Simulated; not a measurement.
# PaSb (rocksalt): the equilibrium volume, part 4 of 4

At what volume is PaSb (rocksalt) free of pressure? The start comes from a prototype table, not from a measured structure.

DFT PBE+U (U_eff = 3 eV on Pa 5f), scalar-relativistic, plane waves, PAW. The steps go on from the part before.

## (5) Stepping to 32.729 Å³/atom

input.yaml

```yaml
crystal:
  lattice:
    - [0.0, 3.198721147, 3.198721147]
    - [3.198721147, 0.0, 3.198721147]
    - [3.198721147, 3.198721147, 0.0]
  atoms:
    - { symbol: Pa, position: [0.5, 0.5, 0.5], spin: 1.76 }
    - { symbol: Sb, position: [0.0, 0.0, 0.0] }
basis:
  ecutwfc: 420
  ecutrho_ratio: 4
kpoints:
  mp_grid: { grid: [8, 8, 8] }
hamiltonian:
  xc: pbe
  hubbard:
    sites:
      - { species: Pa, l: f, u_eff: 3.0, starting_ns: start.occupation_matrices }
    ns_hold: { iters: 6 }
scf:
  occupations: { method: gaussian, width: 0.05 }
  lower_state_search: "off"
output:
  forces: true
  stress: true
  eigenvalues: true
  populations: true
  hubbard: { sites: [{ species: Pa, l: f }] }
magnetization:
  spin_polarized: true
```

start.occupation_matrices holds the open shells' occupation matrices from the neighbouring geometry.

The program printed:

```text
Warning: crystal.symmetry: narrowed to the stabiliser of the occupation matrices — unitary ops 48 → 8; lowered by the specified shell (site 0, l: f); largest admitted image defect 8.9e-16, smallest excluded 1.6e-4 — at a rounding scale rather than a splitting's, so precision (not physics) most likely lowered the group: (i) a fixed point transcribed at too few decimals — re-emit the block at full precision (to 7 decimals or more, rounded to nearest) from a symmetrised source (a converged report's `n_mat` / `n_mat_spinor`) (of a frozen-density pass: in the run whose state it reads); (ii) an ideal-frame block (an integer orbital projector, an idealised texture) on a cell whose axes stand turned off the Cartesian frame, by the skew part of `crystal.lattice` components quoted to fewer than ~8 significant digits (a pasted vc-relax cell, a converted CIF) or by a rigid turn of the whole cell — no re-emission of the block helps: idealise the lattice (type its vectors, and each `position_ang` with them, on the ideal axes at full precision, or, with the positions in fractional coordinates, give it by lengths and angles where the standard orientation, in which the cell is then laid, is the block's frame; more digits alone cure only the first) (of a frozen-density pass: in the run whose state it reads); (iii) or the lowering is deliberate and this small, and then it is physics — the group the occupation matrices admit
Warning: RAYON_NUM_THREADS=2 ignored (pool sized by the plan → 2); use --threads N
Pa: projections on atomic orbitals take those of the free atom [Xe 4f14 5d10] 5f2 6s2 6p6 6d1 7s2, of charge +0.00 (hamiltonian.pseudopotentials.projection_atoms); the dataset's partial waves leave at most 6.5e-5 of an orbital's norm unspanned inside its sphere
Sb: projections on atomic orbitals take those of the free atom [Kr] 4d10 5s2 5p3, of charge +0.00 (hamiltonian.pseudopotentials.projection_atoms); the dataset's partial waves leave at most 3.6e-6 of an orbital's norm unspanned inside its sphere
hamiltonian.hubbard.sites[].starting_ns: atoms 0 take their starting occupation matrices from start.occupation_matrices, whose run converged (SHA-256 )
band count auto-derived: 24, from the close of a first SCF at 19 (N_el = 28.0; filled up to band 14; 19 by the electrons, moments and atoms)
Engine: dft, x86_64-unknown-linux-gnu
Pseudopotentials: kind: paw
Pseudopotential: Pa, paw, valence charge 13, recommended cutoff 420 eV (normal), Pa.paw
Pseudopotential: Sb, paw, valence charge 15, recommended cutoff 420 eV (normal), Sb.paw
Functional definition: PBE
  parameter kappa = 0.804
  parameter beta = 0.06672455060314922
  exchange = pbe_x(kappa = kappa, mu = beta*pi^2/3)
  correlation = pbe_c(beta = beta)
Crystal: 2 atoms, lattice volume = 65.457 Å³
Basis set: ecut = 420 eV, 1243 PW (Γ), exchange–correlation on 64×64×64 points (8 copies of the dense FFT grid, shifted against one another)
Bands: 19, of which v1, the nominal top of the filled ones, is band 14 counted from 1 (13 counted from 0)
Symmetry: 8 space group operations
k-points: 95 of 512
Non-local potential: Pa, projectors of the file, l = 0: 3, l = 1: 2, l = 2: 2, l = 3: 3
Non-local potential: Sb, projectors of the file, l = 0: 2, l = 1: 2, l = 2: 2, l = 3: 2
PAW form: soft (Blöchl's): semilocal exchange-correlation on the pseudo side does not see the compensation charge
PAW one-centre angular grid: Pa, 590 points (default); XC on 64 Gauss nodes
PAW one-centre angular grid: Sb, 590 points (default); XC on 64 Gauss nodes
Initial density: superposition of atomic densities (chi_scale 0.1, normalization cell)
Starting moments: Σ|m| = 1.76 μB on 1 of 2 sites
Initial wavefunctions: pseudopotential atomic-orbital guess
Functional: x = pbe(κ = 0.804, μ = 0.2195149727645171), c = pbe(β = 0.06672455060314922)
iter 1 solved again at ethr=2.00e-3 eV; its pass at ethr=3.10e-3 eV (dr2=5.60e-1 eV) is discarded
SCF iter   1: F=—  HF=-20131.537161 eV  |F-HF|=—  |Δ(HF+E_count)|=         —  Δρ=4.35e-2 (↑4.35e-2 ↓2.22e-2)  dr2=5.57e-1  dr2_m=5.18e-1  M=1.824 μB ∫|m|=1.912 μB  β_m=1.00  ethr=2.00e-3  ⟨swp⟩=1.0  Hψ=21379  notcnv=0
preconditioner: auto → Kerker (q_TF=auto, 2.368 Å⁻¹)  [metal: Δε(μ)=0.026 eV  Ē_g=5.453 eV  σ=0.050 eV  W_gap=0.28  n_scr=14 (ndim 8)  ℏωp=14.5 eV  f_vac=0.000  D(μ)=1.42/eV (n_scr^D=14)]
spin=Collinear: Kerker preconditioning applied to the charge; magnetization (m = ρ↑ − ρ↓) channel mixes plain (no charge-response kernel on spin).
SCF iter   2: F=—  HF=-20131.669447 eV  |F-HF|=—  |Δ(HF+E_count)|=   1.32e-1  Δρ=1.78e-2 (↑1.78e-2 ↓1.08e-2)  dr2=3.64e-1  dr2_m=1.22e-2  M=1.789 μB ∫|m|=1.914 μB  β_m=1.00  ethr=1.99e-3  ⟨swp⟩=2.6  Hψ=6072  notcnv=0  defer=26
SCF iter   3: F=—  HF=-20131.718942 eV  |F-HF|=—  |Δ(HF+E_count)|=   4.95e-2  Δρ=1.28e-2 (↑1.28e-2 ↓4.03e-3)  dr2=1.72e-1  dr2_m=1.63e-2  M=1.722 μB ∫|m|=1.817 μB  β_m=0.30  ethr=1.30e-3  ⟨swp⟩=3.8  Hψ=9841  notcnv=0  defer=71
SCF iter   4: F=—  HF=-20131.759425 eV  |F-HF|=—  |Δ(HF+E_count)|=   4.05e-2  Δρ=7.37e-3 (↑7.37e-3 ↓3.32e-3)  dr2=7.94e-2  dr2_m=3.41e-3  M=1.747 μB ∫|m|=1.846 μB  β_m=0.30  ethr=6.14e-4  ⟨swp⟩=2.3  Hψ=5201  notcnv=0  defer=126
SCF iter   5: F=—  HF=-20131.783359 eV  |F-HF|=—  |Δ(HF+E_count)|=   2.39e-2  Δρ=1.72e-3 (↑1.69e-3 ↓1.72e-3)  dr2=4.94e-3  dr2_m=2.30e-5  M=1.754 μB ∫|m|=1.870 μB  β_m=1.00  ethr=2.83e-4  ⟨swp⟩=3.1  Hψ=5417  notcnv=0  defer=130
SCF iter   6: F=—  HF=-20131.800875 eV  |F-HF|=—  |Δ(HF+E_count)|=   1.75e-2  Δρ=2.06e-3 (↑2.06e-3 ↓3.71e-4)  dr2=4.54e-3  dr2_m=6.75e-4  M=1.764 μB ∫|m|=1.892 μB  β_m=1.00  ethr=1.76e-5  ⟨swp⟩=2.4  Hψ=6785  notcnv=0  defer=130
SCF iter   7: F=—  HF=-20131.807497 eV  |F-HF|=—  |Δ(HF+E_count)|=   6.62e-3  Δρ=8.06e-4 (↑8.06e-4 ↓4.36e-4)  dr2=1.45e-3  dr2_m=2.43e-5  M=1.762 μB ∫|m|=1.891 μB  β_m=1.00  ethr=1.62e-5  ⟨swp⟩=2.9  Hψ=6537  notcnv=0  defer=131
Mixer restart at iter 7: flushing history
SCF iter   8: F=—  HF=-20131.811727 eV  |F-HF|=—  |Δ(HF+E_count)|=         —  Δρ=2.31e-4 (↑1.60e-4 ↓2.31e-4)  dr2=7.71e-5  dr2_m=5.77e-6  M=1.759 μB ∫|m|=1.886 μB  β_m=0.30  ethr=5.17e-6  ⟨swp⟩=2.2  Hψ=5588  notcnv=0  defer=133
Mixer restart at iter 8: flushing history
spin-set hold released at iteration 8 (site moments contracting): the magnetisation degrees of freedom join the quasi-Newton model from the next iteration; the mixer history was flushed
SCF iter   9: F=—  HF=-20131.813945 eV  |F-HF|=—  |Δ(HF+E_count)|=   2.22e-3  Δρ=1.77e-4 (↑1.19e-4 ↓1.77e-4)  dr2=3.67e-5  dr2_m=5.33e-6  M=1.758 μB ∫|m|=1.885 μB  β_m=0.65  ethr=2.75e-7  ⟨swp⟩=2.5  Hψ=5478  notcnv=0  defer=132
SCF iter  10: F=—  HF=-20131.816163 eV  |F-HF|=—  |Δ(HF+E_count)|=   2.22e-3  Δρ=1.51e-4 (↑1.51e-4 ↓3.23e-5)  dr2=1.32e-5  dr2_m=4.09e-6  M=1.757 μB ∫|m|=1.882 μB  β_m=0.82  ethr=1.31e-7  ⟨swp⟩=2.0  Hψ=6327  notcnv=0  defer=133
SCF iter  11: F=—  HF=-20131.816178 eV  |F-HF|=—  |Δ(HF+E_count)|=   1.43e-5  Δρ=7.83e-5 (↑7.83e-5 ↓1.51e-5)  dr2=3.74e-6  dr2_m=1.00e-6  M=1.757 μB ∫|m|=1.882 μB  β_m=0.91  ethr=4.71e-8  ⟨swp⟩=2.0  Hψ=5504  notcnv=0  defer=133
SCF iter  12: F=—  HF=-20131.816187 eV  |F-HF|=—  |Δ(HF+E_count)|=   8.97e-6  Δρ=5.01e-5 (↑5.01e-5 ↓8.49e-6)  dr2=1.54e-6  dr2_m=4.46e-7  M=1.757 μB ∫|m|=1.882 μB  β_m=0.96  ethr=1.34e-8  ⟨swp⟩=2.0  Hψ=6155  notcnv=0  defer=133
SCF iter  13: F=—  HF=-20131.816189 eV  |F-HF|=—  |Δ(HF+E_count)|=   2.06e-6  Δρ=4.80e-5 (↑4.80e-5 ↓5.60e-6)  dr2=1.74e-6  dr2_m=3.73e-7  M=1.756 μB ∫|m|=1.882 μB  β_m=0.93  ethr=5.50e-9  ⟨swp⟩=2.0  Hψ=6168  notcnv=0  defer=133
SCF iter  14: F=-20131.816189 eV  HF=-20131.816189 eV  |F-HF|=1.76e-8  |Δ(HF+E_count)|=   6.65e-7  Δρ=6.22e-6 (↑6.22e-6 ↓1.81e-6)  dr2=2.70e-8  dr2_m=6.44e-9  M=1.756 μB ∫|m|=1.882 μB  ethr=3.57e-10  ⟨swp⟩=6.6  Hψ=19439  notcnv=0
SCF 1, on 19 bands, converged in 14 iterations: F = -20131.816189 eV; the run's SCF on all bands comes behind
The result of the SCF on 19 bands, without a stress, told ahead of the SCF on all bands, whose result is the run's:
SCF converged after 14 iterations
Magnetization: 1.7564 μB (14.8782 up, 13.1218 down)
Absolute magnetization: 1.8802 μB (∫|ρ↑−ρ↓|, with the PAW one-centre terms)
Spin contamination: 0.0531 ħ² per cell (⟨S²⟩ above its minimum at these occupations)
Per-site moments (μB) at R_I (Å): [(1.5605902472340905, 1.3194724731375), (-0.047581373646678034, 1.3194724731375)]
Free energy (F): -20131.816189 eV
Harris-Foulkes:  -20131.816189 eV  (|F-HF|=1.76e-8)
Internal energy: -20131.814773 eV  (E = F + TS)
E sigma→0 (E₀):  -20131.815481 eV
Entropy (-TS):   -0.001416 eV (-0.708 meV/atom)
Fermi energy:    12.025992 eV
--- Per-component energies (eV) ---
  E_band       = -172.534997
  E_kinetic    = 451.654613
  E_local      = -2140.328245  (includes V_loc(G=0)·N_el)
  E_nonlocal   = 569.384010
  E_hartree    = 913.453305
  E_xc         = -367.942396
  E_vxc        = -267.479110  (∫ρ·V_xc dr)
  E_hubbard    = 0.654106  (on-site DFT+U / exact-exchange correction)
  E_vhub       = -1.482414  (the Hubbard potential's part of the band-sum identity)
  E_paw        = -17047.387935  (= ΣΔE_a)
  E_vpaw       = -611.192739  (= ΣTr[D̂ρ^β])
  E_aug_tail   = 0.000002  (compensation charges beyond the density's cutoff)
  E_ewald      = -2511.302234
  E_smearing   = -0.001416  (= −TS)
  E_closure    = -0.000000  (closes the sum)
  Σ components = -20131.816189   (vs F -20131.816189, Δ=0.00e0)
--- Specified on-site occupations, and those of the state reported ---
  electrons in the specified blocks: 1.8787 specified, 1.8603 found
  site 0 (l=f) ↑: largest change of an orbital's occupation 0.0180; electrons 1.7829 specified, 1.7578 found; spectral distance 0.0216
  site 0 (l=f) ↓: largest change of an orbital's occupation 0.0015; electrons 0.0958 specified, 0.1025 found; spectral distance 0.0027
--- Forces (eV/Å), atoms counted from 1 ---
  atom   1  Pa     0.00000000     0.00000000     0.00000000
  atom   2  Sb    -0.00000000     0.00000000    -0.00000000
  max |Σ_I F_I| component: 2.45e-29 eV/Å
--- Band table (eV; the first three rows and the last of 190) ---
  k-point 0 ↑: bands = ["-29.9096", "-16.3124", "-16.3082", "-16.2777", "-16.2734", "-16.2734", "-6.5470", "-6.5469", "-6.5013", "1.9627", "10.3785", "10.3796", "11.6468", "12.3169", "12.3170", "12.3684", "13.1197", "13.1632", "13.9784"]
  k-point 1 ↑: bands = ["-29.9085", "-16.3130", "-16.3088", "-16.2774", "-16.2733", "-16.2731", "-6.5913", "-6.5472", "-6.5108", "2.1661", "10.0003", "10.2255", "10.8721", "12.0920", "12.2645", "12.5918", "12.8431", "13.2258", "14.1860"]
  k-point 2 ↑: bands = ["-29.9056", "-16.3146", "-16.3102", "-16.2768", "-16.2728", "-16.2723", "-6.7113", "-6.5475", "-6.5153", "2.7018", "8.9410", "9.8589", "10.0753", "11.7504", "11.9602", "13.1390", "13.2538", "13.3423", "14.5000"]
  k-point 94 ↓: bands = ["-29.0407", "-16.3206", "-16.3156", "-16.2937", "-16.2818", "-16.2818", "-5.9790", "-5.9702", "-5.9700", "2.7779", "9.9257", "10.8562", "11.1360", "11.1360", "14.8038", "14.8171", "15.0906", "15.1354", "15.4096"]
Bands: 24, of which v1, the nominal top of the filled ones, is band 14 counted from 1 (13 counted from 0)
Initial density: handed on by an earlier stage of this run
Starting moments: Σ|m| = 1.76 μB on 1 of 2 sites; this step starts from the density that it was given
iter 1 solved again at ethr=2.25e-7 eV; its pass at ethr=3.10e-3 eV (dr2=6.29e-5 eV) is discarded
SCF iter   1: F=—  HF=-20131.816189 eV  |F-HF|=—  |Δ(HF+E_count)|=         —  Δρ=6.21e-6 (↑6.21e-6 ↓1.91e-6)  dr2=2.65e-8  dr2_m=6.60e-9  M=1.756 μB ∫|m|=1.882 μB  β_m=0.30  ethr=2.25e-7  ⟨swp⟩=3.2  Hψ=33289  notcnv=0
eigensolver tolerance schedule: the retry pair's looser diagonalisation over-reported the residual by 2368.22 of it (diagonalisation noise at 0.21 of the residual, at the tolerance the schedule requests for it); recorded, not acted on — ethr = c·dr2/N_el stays at c = 1.0e-1
preconditioner: auto → Kerker (q_TF=auto, 2.368 Å⁻¹)  [metal: Δε(μ)=0.002 eV  Ē_g=6.252 eV  σ=0.050 eV  W_gap=0.02  n_scr=14 (ndim 8)  ℏωp=14.5 eV  f_vac=0.000  D(μ)=1.13/eV (n_scr^D=8)]
spin=Collinear: Kerker preconditioning applied to the charge; magnetization (m = ρ↑ − ρ↓) channel mixes plain (no charge-response kernel on spin).
iter 2 did not close the SCF: its close was put off for a magnetic moment that had not settled (scf_convergence_deferred on its scf_iter line)
SCF iter   2: F=-20131.816189 eV  HF=-20131.816189 eV  |F-HF|=1.55e-8  |Δ(HF+E_count)|=   1.05e-7  Δρ=5.46e-6 (↑5.46e-6 ↓1.49e-6)  dr2=2.08e-8  dr2_m=4.78e-9  M=1.756 μB ∫|m|=1.882 μB  β_m=0.65  ethr=9.48e-11  ⟨swp⟩=6.5  Hψ=18667  notcnv=0
SCF iter   3: F=-20131.816189 eV  HF=-20131.816189 eV  |F-HF|=1.52e-8  |Δ(HF+E_count)|=   7.61e-8  Δρ=4.48e-6 (↑4.48e-6 ↓1.20e-6)  dr2=1.05e-8  dr2_m=2.74e-9  M=1.756 μB ∫|m|=1.882 μB  ethr=7.44e-11  ⟨swp⟩=2.0  Hψ=14464  notcnv=0
SCF 2 converged in 3 iterations: F = -20131.816189 eV  dr2 = 1.05e-8
SCF converged after 17 iterations (14 of them on 19 bands)
Magnetization: 1.7564 μB (14.8782 up, 13.1218 down)
Absolute magnetization: 1.8802 μB (∫|ρ↑−ρ↓|, with the PAW one-centre terms)
Spin contamination: 0.0531 ħ² per cell (⟨S²⟩ above its minimum at these occupations)
Per-site moments (μB) at R_I (Å): [(1.5605945592028316, 1.3194724731375), (-0.04758112059156098, 1.3194724731375)]
Free energy (F): -20131.816189 eV
Harris-Foulkes:  -20131.816189 eV  (|F-HF|=1.52e-8)
Internal energy: -20131.814774 eV  (E = F + TS)
E sigma→0 (E₀):  -20131.815482 eV
Entropy (-TS):   -0.001415 eV (-0.708 meV/atom)
Fermi energy:    12.025990 eV
--- Per-component energies (eV) ---
  E_band       = -172.534974
  E_kinetic    = 451.655574
  E_local      = -2140.328933  (includes V_loc(G=0)·N_el)
  E_nonlocal   = 569.384871
  E_hartree    = 913.452718
  E_xc         = -367.942618
  E_vxc        = -267.479330  (∫ρ·V_xc dr)
  E_hubbard    = 0.654115  (on-site DFT+U / exact-exchange correction)
  E_vhub       = -1.482137  (the Hubbard potential's part of the band-sum identity)
  E_paw        = -17047.388270  (= ΣΔE_a)
  E_vpaw       = -611.192385  (= ΣTr[D̂ρ^β])
  E_aug_tail   = 0.000002  (compensation charges beyond the density's cutoff)
  E_ewald      = -2511.302234
  E_smearing   = -0.001415  (= −TS)
  E_closure    = -0.000000  (closes the sum)
  Σ components = -20131.816189   (vs F -20131.816189, Δ=0.00e0)
--- Specified on-site occupations, and those of the state reported ---
  electrons in the specified blocks: 1.8787 specified, 1.8603 found
  site 0 (l=f) ↑: largest change of an orbital's occupation 0.0182; electrons 1.7829 specified, 1.7578 found; spectral distance 0.0216
  site 0 (l=f) ↓: largest change of an orbital's occupation 0.0015; electrons 0.0958 specified, 0.1025 found; spectral distance 0.0027
--- Forces (eV/Å), atoms counted from 1 ---
  atom   1  Pa     0.00000000     0.00000000     0.00000000
  atom   2  Sb    -0.00000000     0.00000000    -0.00000000
  max |Σ_I F_I| component: 2.45e-29 eV/Å
--- Stress (GPa, compression-positive) ---
       -0.614995       0.000000      -0.001776
       -0.000000       1.294513       0.000000
       -0.001776      -0.000000      -0.614995
  P = ⅓ Tr σ = 0.0215 GPa (0.215 kbar)
--- Band table (eV; the first three rows and the last of 190) ---
  k-point 0 ↑: bands = ["-29.9098", "-16.3122", "-16.3081", "-16.2775", "-16.2733", "-16.2733", "-6.5471", "-6.5470", "-6.5015", "1.9627", "10.3782", "10.3799", "11.6468", "12.3169", "12.3170", "12.3684", "13.1196", "13.1631", "13.9783", "13.9795", "14.0347", "14.6799", "15.0832", "15.0832"]
  k-point 1 ↑: bands = ["-29.9086", "-16.3129", "-16.3087", "-16.2773", "-16.2731", "-16.2730", "-6.5914", "-6.5473", "-6.5110", "2.1662", "10.0001", "10.2257", "10.8721", "12.0919", "12.2646", "12.5918", "12.8431", "13.2257", "14.1858", "14.3299", "14.5944", "14.9432", "15.1157", "15.4252"]
  k-point 2 ↑: bands = ["-29.9058", "-16.3145", "-16.3101", "-16.2767", "-16.2727", "-16.2722", "-6.7114", "-6.5477", "-6.5155", "2.7019", "8.9409", "9.8590", "10.0753", "11.7501", "11.9605", "13.1390", "13.2537", "13.3422", "14.4998", "14.7991", "14.8498", "15.0646", "15.0962", "16.8194"]
  k-point 94 ↓: bands = ["-29.0409", "-16.3205", "-16.3155", "-16.2935", "-16.2816", "-16.2816", "-5.9793", "-5.9703", "-5.9701", "2.7780", "9.9257", "10.8562", "11.1360", "11.1361", "14.8039", "14.8171", "15.0904", "15.1350", "15.4094", "15.5612", "15.5618", "15.9925", "15.9926", "16.1721"]
Occupation matrices written to <dir>
--- Löwdin populations: 2 sites ---
  site symbol       q [e]    m [muB]
     0     Pa     13.0155     1.8772
     1     Sb     14.9412    -0.1326
  spilling = 0.001546 (of n_electrons = 28.000000)
--- Occupation matrices: 1 shell (run DFT+U table (all-electron-ortho-atomic); ε = 2.00e-2, under-converged) ---
  Pa0 f_5F: site group Oh (m-3m)
  Pa0 f_5F up     Tr n = 1.7578  λ = 0.009 0.012 0.012 0.014 0.025 0.842 0.843  [5× yz2 0.20 (T2u 0.57) T2u(0.57) | 2× z3 0.46 (T1u 0.91) T1u(0.91)]
  Pa0 f_5F dn     Tr n = 0.1025  λ = 0.003 0.011 0.011 0.011 0.022 0.022 0.024  [7× z3 0.14 (T1u 0.43) T1u(0.43)]
  specified occupation → Pa0 f_5F up: matrix, ‖Δ‖_F = 0.0256, Tr Δ = +0.0251, displaced = 0.0230, d_λ = 0.0216; orbital distance = 0.0164
  specified occupation → Pa0 f_5F dn: matrix, ‖Δ‖_F = 0.0027, Tr Δ = -0.0067, displaced = 0.0034, d_λ = 0.0027; orbital distance = 0.0000
  Tr n, λ and their labels are of the run-group-symmetrised matrices; stabiliser: 16 of 96 elements of G0×{1,Θ} (closed), max defect 1.5e-3 at τ = 9.7e-3
```

It took 25 s on 2 threads of an x86-64 CPU, shared host; peak memory 0.67 GiB.

This gives: volume 32.729 Å³/atom, pressure 0.02 GPa, no gap, moments in the atoms' spheres Pa 1.56 μB.

## (6) The way to zero pressure

| step | level | mesh | relaxed | volume (Å³/atom) | pressure (GPa) |
| --- | --- | --- | --- | --- | --- |
| 2 | PBE+U | 4×4×4 | nothing | 34.260 | -2.93 |
| 3 | PBE+U | 8×8×8 | nothing | 34.260 | -2.32 |
| 4 | PBE+U | 8×8×8 | nothing | 33.729 | -1.58 |
| 5 | PBE+U | 8×8×8 | nothing | 32.729 | 0.02 |

The cell before and after:

| cell as typed | before | after | change |
| --- | --- | --- | --- |
| a (Å) | 4.593 | 4.524 | -1.5 % |
| b (Å) | 4.593 | 4.524 | -1.5 % |
| c (Å) | 4.593 | 4.524 | -1.5 % |
| volume (Å³/atom) | 34.260 | 32.729 | -4.5 % |
| shortest distance (Å) | 3.248 | 3.199 | -1.5 % |
| space group | Fm-3m | Fm-3m | same |

## (7) Summary of results

The summary covers parts 1 to 4. Changes of volume or cell count from the first structure of part 1.

```
               quantity                                                                      value
                 volume                                                             32.729 Å³/atom
               pressure                                                                   0.02 GPa
      conventional cell  a = 6.397 Å, b = 6.397 Å, c = 6.397 Å, α = 90.00°, β = 90.00°, γ = 90.00°
        gap on the mesh                                                               none (metal)
spin moments in spheres                                                                 Pa 1.56 μB
```

What this shows: Over the 4 runs shown the cell moved from 34.26 to 32.73 Å³/atom, a change of -4.5 %, where the pressure is zero within 0.02 GPa. A non-hydrostatic stress of up to 1.3 GPa is left, since the cell's shape wasn't relaxed in this state. Spin–orbit coupling is left out, though the cell holds Pa; in elements this heavy it can shift levels and gaps by tenths of an eV.

Hardware for the timed run behind this: 2 threads of Arm Neoverse V2. The machine was shared with other jobs. The program was a development build.
